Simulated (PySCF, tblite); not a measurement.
# C5H14O2P+, an ion with solvent molecules: infrared bands, interaction energy and NMR shifts, part 3 of 3

tblite 0.8.0 and PySCF 2.14.0. Atoms count from 0, parts from 1. Earlier steps stand in the parts before.

## 7. NMR shieldings: mPW1PW91/pcSseg-0

What the job is given:

```
{"job": {"kind": "nmr", "xc": "mPW1PW91", "basis": "pcSseg-0", "pop": true}, "charge": 1, "multiplicity": 1, "parts": [{"atoms": "0-16", "charge": 1, "multiplicity": 1}, {"atoms": "17-21", "charge": 0, "multiplicity": 1}]}
C     -0.980584    -0.342077     1.591552
P     -0.109404     0.073753     0.059091
C      1.444809    -0.843031     0.007247
C     -1.149776    -0.383298    -1.343640
C      0.225287     1.846990     0.022762
H     -0.372676    -0.066363     2.451630
H     -1.176833    -1.412584     1.623150
H     -1.926393     0.195081     1.636161
H      1.243475    -1.912861     0.011290
H      1.974783    -0.572883    -0.903674
H      2.052567    -0.588294     0.873988
H     -2.103368     0.138173    -1.279684
H     -1.323030    -1.457921    -1.339851
H     -0.637357    -0.098701    -2.260078
H      0.748591     2.071959    -0.904515
H     -0.709734     2.403654     0.061276
H      0.848057     2.124547     0.871720
O      2.704775     1.579174    -4.485344
C      1.895068     0.757335    -3.883352
O      1.505065     0.844879    -2.746265
H      2.998388     2.319699    -3.925244
H      1.601928    -0.055789    -4.563452
```

Level: GIAO mPW1PW91/pcSseg-0 NMR shielding, non-relativistic, gas phase.

Standard output:

```text
coarse grid: 17912 points
cycle   1  E = -689.1300225778  dE =  1.086e+00  |g| = 8.769e-01  |ddm| = 4.287e+00
cycle   2  E = -688.8877713091  dE =  2.423e-01  |g| = 1.452e+00  |ddm| = 2.165e+00
cycle   3  E = -689.2743621440  dE = -3.866e-01  |g| = 2.965e-01  |ddm| = 1.458e+00
cycle   4  E = -689.2911480461  dE = -1.679e-02  |g| = 5.742e-02  |ddm| = 2.934e-01
cycle   5  E = -689.2916375699  dE = -4.895e-04  |g| = 2.049e-02  |ddm| = 5.854e-02
cycle   6  E = -689.2917353470  dE = -9.778e-05  |g| = 2.934e-03  |ddm| = 2.327e-02
cycle   7  E = -689.2917370987  dE = -1.752e-06  |g| = 8.177e-04  |ddm| = 3.107e-03
final grid: 165592 points
cycle   8  E = -689.2597436670  dE = -2.840e-05  |g| = 5.676e-03  |ddm| = 2.690e-02
cycle   9  E = -689.2597408581  dE =  2.809e-06  |g| = 6.924e-03  |ddm| = 1.070e-02
cycle  10  E = -689.2597508374  dE = -9.979e-06  |g| = 1.766e-03  |ddm| = 6.524e-03
cycle  11  E = -689.2597514186  dE = -5.813e-07  |g| = 1.249e-04  |ddm| = 1.591e-03
cycle  12  E = -689.2597514213  dE = -2.661e-09  |g| = 6.719e-05  |ddm| = 1.798e-04
cycle  13  E = -689.2597514223  dE = -9.672e-10  |g| = 1.800e-05  |ddm| = 6.166e-05
converged SCF energy = -689.2597514223

GIAO shielding tensors (ppm)
atom      isotropic    diamagn.    paramagn.     s11        s22        s33       span
  0 C      182.526     259.932     -77.406    173.044    173.928    200.604     27.560
  1 P      372.057     968.597    -596.541    370.153    371.989    374.028      3.875
  2 C      183.719     261.106     -77.387    174.884    175.177    201.097     26.213
  3 C      183.565     261.282     -77.717    174.001    175.290    201.403     27.402
  4 C      184.021     261.109     -77.088    174.957    175.549    201.556     26.599
  5 H       31.564      31.526       0.038     26.437     28.824     39.432     12.994
  6 H       31.557      31.546       0.011     26.416     28.840     39.415     12.999
  7 H       31.575      31.581      -0.006     26.483     28.800     39.442     12.959
  8 H       31.693      32.220      -0.527     26.854     28.785     39.439     12.585
  9 H       30.771      32.450      -1.678     23.969     29.679     38.666     14.697
 10 H       31.681      32.143      -0.462     26.841     28.803     39.397     12.556
 11 H       31.663      32.123      -0.460     26.732     28.892     39.364     12.632
 12 H       31.635      32.202      -0.567     26.788     28.735     39.382     12.594
 13 H       30.557      32.574      -2.017     23.518     29.407     38.746     15.229
 14 H       30.331      31.912      -1.581     23.048     29.211     38.734     15.686
 15 H       31.667      31.968      -0.301     26.700     28.913     39.388     12.688
 16 H       31.653      31.970      -0.317     26.728     28.800     39.429     12.701
 17 O      111.367     405.877    -294.510    -74.130    202.397    205.835    279.964
 18 C       14.430     245.889    -231.459    -90.032     38.651     94.670    184.701
 19 O      -73.634     408.973    -482.607   -328.673   -191.500    299.272    627.945
 20 H       26.324      29.841      -3.516     22.136     24.112     32.725     10.589
 21 H       24.269      25.808      -1.539     20.240     24.333     28.232      7.992

== part 1 alone, relaxed ==
coarse grid: 13408 points
cycle   1  E = -499.9419286981  dE =  4.930e-01  |g| = 3.779e-01  |ddm| = 3.651e+00
cycle   2  E = -499.9451057424  dE = -3.177e-03  |g| = 3.716e-01  |ddm| = 1.029e+00
cycle   3  E = -499.9817475691  dE = -3.664e-02  |g| = 1.323e-02  |ddm| = 4.894e-01
cycle   4  E = -499.9817720568  dE = -2.449e-05  |g| = 8.752e-03  |ddm| = 2.535e-02
cycle   5  E = -499.9817935562  dE = -2.150e-05  |g| = 2.229e-04  |ddm| = 1.132e-02
cycle   6  E = -499.9817935736  dE = -1.740e-08  |g| = 3.225e-05  |ddm| = 4.988e-04
final grid: 121224 points
cycle   7  E = -499.9944421772  dE = -1.262e-05  |g| = 4.653e-03  |ddm| = 2.065e-02
cycle   8  E = -499.9944417408  dE =  4.363e-07  |g| = 4.876e-03  |ddm| = 8.571e-03
cycle   9  E = -499.9944476109  dE = -5.870e-06  |g| = 4.155e-05  |ddm| = 4.436e-03
cycle  10  E = -499.9944476112  dE = -3.073e-10  |g| = 3.613e-05  |ddm| = 1.123e-04
cycle  11  E = -499.9944476115  dE = -3.357e-10  |g| = 5.239e-06  |ddm| = 4.931e-05
converged SCF energy = -499.9944476115

GIAO shielding tensors (ppm)
atom      isotropic    diamagn.    paramagn.     s11        s22        s33       span
  0 C      183.145     259.010     -75.865    173.948    174.610    200.877     26.929
  1 P      375.747     967.381    -591.634    375.301    375.899    376.041      0.740
  2 C      183.147     259.022     -75.875    173.983    174.607    200.851     26.868
  3 C      183.096     259.030     -75.934    173.887    174.588    200.812     26.925
  4 C      183.124     259.041     -75.916    174.127    174.398    200.848     26.721
  5 H       31.412      30.685       0.727     26.265     28.665     39.306     13.040
  6 H       31.393      30.674       0.718     26.257     28.648     39.274     13.017
  7 H       31.394      30.682       0.712     26.261     28.658     39.263     13.003
  8 H       31.399      30.678       0.721     26.256     28.656     39.286     13.030
  9 H       31.405      30.687       0.718     26.266     28.669     39.281     13.015
 10 H       31.384      30.670       0.714     26.247     28.642     39.262     13.015
 11 H       31.409      30.694       0.714     26.271     28.667     39.289     13.018
 12 H       31.401      30.692       0.709     26.265     28.659     39.280     13.015
 13 H       31.387      30.681       0.707     26.252     28.647     39.263     13.011
 14 H       31.403      30.692       0.711     26.264     28.664     39.280     13.016
 15 H       31.401      30.693       0.709     26.259     28.665     39.279     13.021
 16 H       31.396      30.688       0.709     26.259     28.654     39.275     13.015

== part 2 alone, relaxed ==
coarse grid: 4504 points
cycle   1  E = -189.1442693594  dE =  5.782e-01  |g| = 8.406e-01  |ddm| = 2.211e+00
cycle   2  E = -188.8112129911  dE =  3.331e-01  |g| = 1.579e+00  |ddm| = 2.076e+00
cycle   3  E = -189.2710866718  dE = -4.599e-01  |g| = 2.889e-01  |ddm| = 1.501e+00
cycle   4  E = -189.2859638840  dE = -1.488e-02  |g| = 5.447e-02  |ddm| = 2.563e-01
cycle   5  E = -189.2864596160  dE = -4.957e-04  |g| = 1.027e-02  |ddm| = 4.097e-02
cycle   6  E = -189.2864824145  dE = -2.280e-05  |g| = 2.676e-03  |ddm| = 8.852e-03
cycle   7  E = -189.2864839201  dE = -1.506e-06  |g| = 2.057e-04  |ddm| = 3.277e-03
final grid: 44368 points
cycle   8  E = -189.2421787317  dE = -1.225e-05  |g| = 2.331e-03  |ddm| = 1.003e-02
cycle   9  E = -189.2421769538  dE =  1.778e-06  |g| = 3.945e-03  |ddm| = 4.420e-03
cycle  10  E = -189.2421797278  dE = -2.774e-06  |g| = 6.760e-04  |ddm| = 3.345e-03
cycle  11  E = -189.2421798128  dE = -8.501e-08  |g| = 8.971e-05  |ddm| = 6.312e-04
cycle  12  E = -189.2421798136  dE = -8.234e-10  |g| = 6.096e-05  |ddm| = 1.084e-04
cycle  13  E = -189.2421798143  dE = -7.332e-10  |g| = 5.359e-06  |ddm| = 4.505e-05
converged SCF energy = -189.2421798143

GIAO shielding tensors (ppm)
atom      isotropic    diamagn.    paramagn.     s11        s22        s33       span
  0 O      125.829     400.664    -274.836    -48.943    183.809    242.620    291.562
  1 C       22.250     247.274    -225.024    -93.736     68.891     91.596    185.332
  2 O     -140.251     399.687    -539.938   -425.403   -292.586    297.237    722.640
  3 H       27.515      30.662      -3.148     22.017     26.477     34.051     12.034
  4 H       24.604      26.634      -2.029     21.640     23.455     28.719      7.079
```

Run time: 24 s. Hardware: 1 thread of Arm Neoverse V1, shared host; peak memory 0.63 GiB.

In short: δ C18 181.0, C0 12.9, C3 11.9, C2 11.7, H21 9.05, H20 7.00 ppm.

## 8. Side by side

Energies in kcal/mol, with wall time:

```csv
run,counterpoise,BSSE,electrostatic,Pauli,orbital,dispersion,time
PBE0-D3(BJ)/def2-SVP,-12.54,2.88,-11.57,5.02,-7.15,-1.72,53 s
B97-D3(BJ)/def2-SVP,-11.36,3.28,-11.17,7.98,-7.74,-3.71,62 s
```

## 9. Run by run: NMR shifts

Shifts (ppm) of some atoms, chosen among heavy atoms and hydrogens apart, with basis size and wall time:

```csv
run,C18,C0,H21,H20,P1,O19,O17,functions,time
PBE0/pcSseg-1,169.9,13.5,8.07,7.29,10.6,396.1,220.0,213,68 s
mPW1PW91/pcSseg-0,181.0,12.9,9.05,7.00,279.2,413.1,228.1,104,24 s
```

## 10. What came out

What follows sums up all 3 parts.

| quantity | value |
| --- | --- |
| binding energy (GFN2-xTB) | -11.15 kcal/mol (rough: tight binding is poor for bare ions) |
| strongest single infrared mode (GFN2-xTB) | 1766 cm⁻¹ |
| interaction energy, counterpoise (PBE0-D3(BJ)/def2-SVP) | -12.54 kcal/mol |
| superposition error | 2.88 kcal/mol |
| binding energy (with deformation) | -11.48 kcal/mol |
| ΔG of binding, 298 K, 1 atm (xTB thermal terms) | -1.0 kcal/mol |
| 13C shifts against TMS (PBE0/pcSseg-1) | 169.9, 13.5, 12.2, 12.0, 11.7 ppm |
| 1H shifts against TMS (PBE0/pcSseg-1) | 8.07, 7.29, 3.05, 2.97, 2.71, 1.83, 1.83, 1.81, 1.72, 1.72, 1.71, 1.71, 1.70, 1.68 ppm |
| 31P shifts against H3PO4 (PBE0/pcSseg-1) | 10.6 ppm |
| 17O shifts against H2O (PBE0/pcSseg-1) | 396.1, 220.0 ppm |
| largest proton shift on binding | H14, +1.08 ppm |
| range of the interaction energy over the runs of this table | -12.54 to -11.36 kcal/mol |
| range of the shift of P1 | 10.6 to 279.2 ppm |

What this shows: At its xTB geometry the search ends with the contact H14···O19 (weak hydrogen bond, 2.34 Å); 4 starts can't prove it the lowest minimum. Further contacts there: H9···O19 (weak hydrogen bond, 2.37 Å), H13···O19 (weak hydrogen bond, 2.39 Å). No mode is clearly imaginary at GFN2-xTB; the softest is at -6 cm⁻¹, numerical noise about zero. The attractive terms split as electrostatic 57 %, orbital 35 %, dispersion 8 %, against 5.02 kcal/mol of Pauli repulsion. The terms sum to the uncorrected energy, so the orbital term holds the superposition error. The superposition error is 23 % of the corrected value, so this basis is small for the task. With harmonic xTB thermal terms the free energy of binding in the gas phase is about -1.0 kcal/mol; soft modes make that rough. The geometry is that of tight binding, not a minimum at this level, so the binding values are rough. At PBE0/pcSseg-1: The largest span, 554 ppm, is at O19, where the paramagnetic term is -469 ppm. On binding (GIAO PBE0/pcSseg-1 NMR shielding, non-relativistic, gas phase), H14 moves most among the protons, 1.08 ppm downfield. The interaction energy runs from -12.54 (PBE0-D3(BJ)/def2-SVP) to -11.36 kcal/mol (B97-D3(BJ)/def2-SVP). In ppm, P1 moves most: its shift spreads over 268.6 ppm, from 10.6 (PBE0/pcSseg-1) to 279.2 (mPW1PW91/pcSseg-0). Most of that comes from the computed reference, not from the atom's own shielding.
